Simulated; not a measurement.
Debugging a test of scalar relativity of GaO (unnamed code through its Python package).

The script, `x2c_gao.py`:
```python
# -*- coding: utf-8 -*-
import dft as az
from ase import Atoms
import numpy as np

params = {
    'xc': 'hf',
    'net_charge': -1,
}

atoms = Atoms(['Ga', 'O'], positions=[
    [0.0, 0.0, 0.0],
    [0.0, 0.0, 1.805],
])
geometry = az.Crystal.molecule_from_ase(atoms)

base = geometry.calculation()
base = base.functional(params['xc'])
base = base.spin('collinear', total=1)
base = base.charge(params['net_charge'])
base = base.forces()
sets = {'none': 'cc-pVTZ', 'scalar': 'cc-pVTZ-DK'}
found = {kind: base.basis(gaussian=basis).pseudopotentials(relativity=kind).run(threads=1).report for kind, basis in sets.items()}
for kind, each in found.items():
    dipole = 4.803205 * np.linalg.norm(each['charge_distribution']['dipole_moment_e_ang'])
    print(f'{kind:7s} E = {each["free_energy_ev"]:.4f} eV  dipole {dipole:.3f} D  largest force component {np.abs(each["forces_ev_ang"]).max():.4f} eV/A')
print(f'relativity lowers the total energy by {found["none"]["free_energy_ev"] - found["scalar"]["free_energy_ev"]:.3f} eV')
```

`python x2c_gao.py` gives:
```text
Traceback (most recent call last):
  File "x2c_gao.py", line 23, in <module>
    found = {kind: base.basis(gaussian=basis).pseudopotentials(relativity=kind).run(threads=1).report for kind, basis in sets.items()}
                   ~~~~~~~~~~~~~~~~~~~~~~~~~~~~~~~~~~~~~~~~~~~~~~~~~~~~~~~~~~~~~~~~^^^^^^^^^^^
  ...
dft.GaussianBasisError: a molecule whose nuclei and cores have a total charge of 39 cannot have a net charge of -1 together with 1 unpaired electrons
```
(Library frames cut from the traceback.)

Find the fault and give the corrected script.

The fault: the net charge is wrong for this system. Mended:

```diff
--- before
+++ after
@@ -7,3 +7,2 @@
     'xc': 'hf',
-    'net_charge': -1,
 }
@@ -19,3 +18,2 @@
 base = base.spin('collinear', total=1)
-base = base.charge(params['net_charge'])
 base = base.forces()
```

With that change:

```console
$ python x2c_gao.py
none    E = -54372.5375 eV  dipole 1.572 D  largest force component 1.0396 eV/A
scalar  E = -54888.8396 eV  dipole 1.668 D  largest force component 1.0123 eV/A
relativity lowers the total energy by 516.302 eV
```

Caveats:
- Total energies depend on the basis set; only differences at equal settings carry meaning.
- The geometry is a force-field or estimated start, not a minimum of this method. The basis set changes with the Hamiltonian (a set recontracted for scalar relativity), and most of the change in the total lies in the cores.
- The species is open-shell (spin multiplicity 2).
- The spin state was assumed, and another may lie lower.
- The whole script took 14 s on 1 thread of Arm Neoverse V1 (shared host), peak memory 0.2 GiB.
